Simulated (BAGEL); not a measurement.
**RI-MP2/6-31G(d) (density fitting with qzvpp-jkfit, spherical functions) run of C3H7B (SMILES C=CBC)**

Aim: the energy change on altering one bond length of C3H7B at RI-MP2/6-31G* (density fitting with qzvpp-jkfit, spherical functions), from 2 runs. 

Program for the calculation: BAGEL 1.2.2.

3 further runs of the same task are left out: 1 that didn't finish, 2 set aside as unsound or not needed.

**1. The molecule**

C3H7B has 11 atoms, charge 0, and is taken as a singlet. SMILES: `C=CBC`. The coordinates come from a PBE0-D4/def2-TZVP relaxation. This is one conformer, not always the lowest.

Bond lengths: C1–C2 1.337 Å, C2–B3 1.544 Å, B3–C4 1.560 Å, C1–H5 1.087 Å, C1–H6 1.087 Å, C2–H7 1.091 Å, B3–H8 1.203 Å, C4–H9 1.098 Å, C4–H10 1.090 Å, C4–H11 1.098 Å. Some angles: C1–C2–B3 121.1°, C2–B3–C4 121.9°, C1–C2–H7 117.6°, B3–C2–H7 121.2°, C2–C1–H5 123.0°, C2–C1–H6 120.6°, C2–B3–H8 116.7°, C4–B3–H8 121.5°, B3–C4–H9 109.7°, B3–C4–H10 115.5°.

**2. The energy at RI-MP2/6-31G(d) (density fitting with qzvpp-jkfit, spherical functions)**

The input, calc.json:

```json
{ "bagel" : [

{
  "title" : "molecule",
  "basis" : "6-31gs.json",
  "df_basis" : "qzvpp-jkfit",
  "angstrom" : true,
  "geometry" : [
    { "atom" : "C", "xyz" : [   -1.811200,    0.396800,    0.970100 ] },
    { "atom" : "C", "xyz" : [   -0.942800,   -0.124700,    0.097600 ] },
    { "atom" : "B", "xyz" : [    0.556800,    0.239600,    0.148600 ] },
    { "atom" : "C", "xyz" : [    1.587000,   -0.368900,   -0.853000 ] },
    { "atom" : "H", "xyz" : [   -2.871700,    0.158400,    0.964800 ] },
    { "atom" : "H", "xyz" : [   -1.475800,    1.092700,    1.734300 ] },
    { "atom" : "H", "xyz" : [   -1.331100,   -0.818800,   -0.648500 ] },
    { "atom" : "H", "xyz" : [    0.894500,    1.017600,    1.001800 ] },
    { "atom" : "H", "xyz" : [    1.279900,   -0.144300,   -1.882900 ] },
    { "atom" : "H", "xyz" : [    2.618100,   -0.040700,   -0.722200 ] },
    { "atom" : "H", "xyz" : [    1.561700,   -1.464800,   -0.790200 ] }
  ]
},
{
  "title" : "hf"
},
{
  "title" : "mp2",
  "ncore" : 4
}

]}
```

The basis set 6-31G* is read from a file made from the Basis Set Exchange's data (not shown).

Command:

```console
$ BAGEL_NUM_THREADS=1 BAGEL calc.json > calc.out
```

Output:

```text
* using 1 threads per process

  ===============================================================
  ===============================================================

  *** Geometry ***

  { "atom" : "C", "xyz" : [     -3.422672,      0.749843,      1.833223 ] },
  { "atom" : "C", "xyz" : [     -1.781634,     -0.235649,      0.184437 ] },
  { "atom" : "B", "xyz" : [      1.052200,      0.452778,      0.280813 ] },
  { "atom" : "C", "xyz" : [      2.998995,     -0.697120,     -1.611936 ] },
  { "atom" : "H", "xyz" : [     -5.426727,      0.299333,      1.823208 ] },
  { "atom" : "H", "xyz" : [     -2.788858,      2.064904,      3.277352 ] },
  { "atom" : "H", "xyz" : [     -2.515414,     -1.547308,     -1.225487 ] },
  { "atom" : "H", "xyz" : [      1.690360,      1.922985,      1.893128 ] },
  { "atom" : "H", "xyz" : [      2.418660,     -0.272687,     -3.558165 ] },
  { "atom" : "H", "xyz" : [      4.947492,     -0.076912,     -1.364760 ] },
  { "atom" : "H", "xyz" : [      2.951185,     -2.768071,     -1.493262 ] },

  Number of auxiliary basis functions:      426

  Since a DF basis is specified, we compute 2- and 3-index integrals:
    o Being stored without compression. Storage requirement is 0.017 GB

  Number of basis functions:       70
  Number of electrons      :       30

    * METHOD: MOLECULE                             0.17

  *** RHF ***

  === Nuclear Repulsion ===
    98.7222506108

      * DIIS with orbital gradients will be used.

  === RHF iteration (6-31gs.json) ===
      0       -142.22148360          0.01684775           0.03
      1       -142.32484166          0.00566353           0.03
      2       -142.33687137          0.00174951           0.03
      3       -142.33812662          0.00041334           0.03
      4       -142.33818856          0.00007625           0.03
      5       -142.33819231          0.00001686           0.04
      6       -142.33819246          0.00000587           0.04
      7       -142.33819249          0.00000162           0.04
      8       -142.33819249          0.00000050           0.04
      9       -142.33819249          0.00000023           0.04
     10       -142.33819249          0.00000006           0.04
     11       -142.33819249          0.00000002           0.04
     12       -142.33819249          0.00000001           0.04
    * SCF iteration converged.

    * Permanent dipole moment:
           (    0.297990,     0.071074,     0.004511) a.u.

    * METHOD: HF                                   0.51

  *** RHF ***

  === Nuclear Repulsion ===
    98.7222506108

      * DIIS with orbital gradients will be used.

  === RHF iteration (6-31gs.json) ===
      0       -142.33819249          0.00000000           0.04
    * SCF iteration converged.

    * Permanent dipole moment:
           (    0.297990,     0.071075,     0.004511) a.u.

  === DF-MP2 calculation ===

    * freezing 4 orbitals
    * 3-index integral transformation done
    * assembly done

      MP2 correlation energy:   -0.4499383320      0.03

      MP2 total energy:       -142.7881308198

    * METHOD: MP2                                  0.12

  ===============================================================
```

It took 0.97 s on 1 thread of Arm Neoverse V2, shared host; peak memory 0.088 GiB.

**3. The distorted shape at the same level**

The input, job.json:

```json
{ "bagel": [

{
  "title": "molecule",
  "basis": "6-31gs.json",
  "df_basis": "qzvpp-jkfit",
  "angstrom": true,
  "geometry": [
    { "atom": "C", "xyz": [   -1.765140,    0.363114,    1.124567 ] },
    { "atom": "C", "xyz": [   -0.896740,   -0.158386,    0.252067 ] },
    { "atom": "B", "xyz": [    0.602860,    0.205914,    0.303067 ] },
    { "atom": "C", "xyz": [    1.633060,   -0.402586,   -0.698533 ] },
    { "atom": "H", "xyz": [   -2.825640,    0.124714,    1.119267 ] },
    { "atom": "H", "xyz": [   -1.429740,    1.059014,    1.888767 ] },
    { "atom": "H", "xyz": [   -1.285040,   -0.852486,   -0.494033 ] },
    { "atom": "H", "xyz": [    0.940560,    0.983914,    1.156267 ] },
    { "atom": "H", "xyz": [    1.279900,   -0.144300,   -1.882900 ] },
    { "atom": "H", "xyz": [    2.664160,   -0.074386,   -0.567733 ] },
    { "atom": "H", "xyz": [    1.607760,   -1.498486,   -0.635733 ] }
  ]
},
{ "title": "hf" },
{ "title": "mp2", "ncore": 4 }

]}
```

The basis set 6-31G* is read from a file made from the Basis Set Exchange's data (not shown).

Command:

```console
$ BAGEL_NUM_THREADS=1 BAGEL job.json > job.out
```

Output:

```text
* using 1 threads per process

  ===============================================================
  ===============================================================

  *** Geometry ***

  { "atom" : "C", "xyz" : [     -3.335631,      0.686186,      2.125124 ] },
  { "atom" : "C", "xyz" : [     -1.694593,     -0.299306,      0.476338 ] },
  { "atom" : "B", "xyz" : [      1.139240,      0.389121,      0.572714 ] },
  { "atom" : "C", "xyz" : [      3.086036,     -0.760777,     -1.320036 ] },
  { "atom" : "H", "xyz" : [     -5.339686,      0.235675,      2.115108 ] },
  { "atom" : "H", "xyz" : [     -2.701817,      2.001246,      3.569252 ] },
  { "atom" : "H", "xyz" : [     -2.428374,     -1.610965,     -0.933587 ] },
  { "atom" : "H", "xyz" : [      1.777401,      1.859328,      2.185028 ] },
  { "atom" : "H", "xyz" : [      2.418660,     -0.272687,     -3.558165 ] },
  { "atom" : "H", "xyz" : [      5.034533,     -0.140569,     -1.072860 ] },
  { "atom" : "H", "xyz" : [      3.038226,     -2.831728,     -1.201361 ] },

  Number of auxiliary basis functions:      426

  Since a DF basis is specified, we compute 2- and 3-index integrals:
    o Being stored without compression. Storage requirement is 0.017 GB

  Number of basis functions:       70
  Number of electrons      :       30

    * METHOD: MOLECULE                             0.17

  *** RHF ***

  === Nuclear Repulsion ===
    98.1883311701

      * DIIS with orbital gradients will be used.

  === RHF iteration (6-31gs.json) ===
      0       -142.20787443          0.01683866           0.04
      1       -142.31066424          0.00571825           0.04
      2       -142.32295944          0.00179055           0.04
      3       -142.32427715          0.00041215           0.04
      4       -142.32433914          0.00007562           0.04
      5       -142.32434295          0.00001771           0.04
      6       -142.32434312          0.00000629           0.04
      7       -142.32434314          0.00000160           0.04
      8       -142.32434314          0.00000055           0.04
      9       -142.32434314          0.00000026           0.04
     10       -142.32434314          0.00000008           0.03
     11       -142.32434314          0.00000005           0.03
     12       -142.32434314          0.00000001           0.03
    * SCF iteration converged.

    * Permanent dipole moment:
           (    0.276731,     0.087064,    -0.050314) a.u.

    * METHOD: HF                                   0.56

  *** RHF ***

  === Nuclear Repulsion ===
    98.1883311701

      * DIIS with orbital gradients will be used.

  === RHF iteration (6-31gs.json) ===
      0       -142.32434314          0.00000000           0.03
    * SCF iteration converged.

    * Permanent dipole moment:
           (    0.276731,     0.087064,    -0.050314) a.u.

  === DF-MP2 calculation ===

    * freezing 4 orbitals
    * 3-index integral transformation done
    * assembly done

      MP2 correlation energy:   -0.4514481011      0.02

      MP2 total energy:       -142.7757912454

    * METHOD: MP2                                  0.09

  ===============================================================
```

Run time: 0.99 s. Hardware: 1 thread of Arm Neoverse V2, shared host; peak memory 0.087 GiB.

**4. Outcome**

At RI-MP2/6-31G* (density fitting with qzvpp-jkfit, spherical functions), 4 core orbitals frozen:

```
                                                         quantity          value
                                        first shape: total energy  -142.78813 Eh
         first shape: correlation energy (4 core orbitals frozen)     -449.9 mEh
                                    distorted shape: total energy  -142.77579 Eh
     distorted shape: correlation energy (4 core orbitals frozen)     -451.4 mEh
energy change with the C4–H9 bond stretched from 1.098 to 1.263 Å       0.336 eV
```

In words: With the C4–H9 bond stretched from 1.098 to 1.263 Å the energy rises by 0.34 eV (32.4 kJ/mol). The first shape isn't relaxed at this level, so the change isn't measured from a minimum.
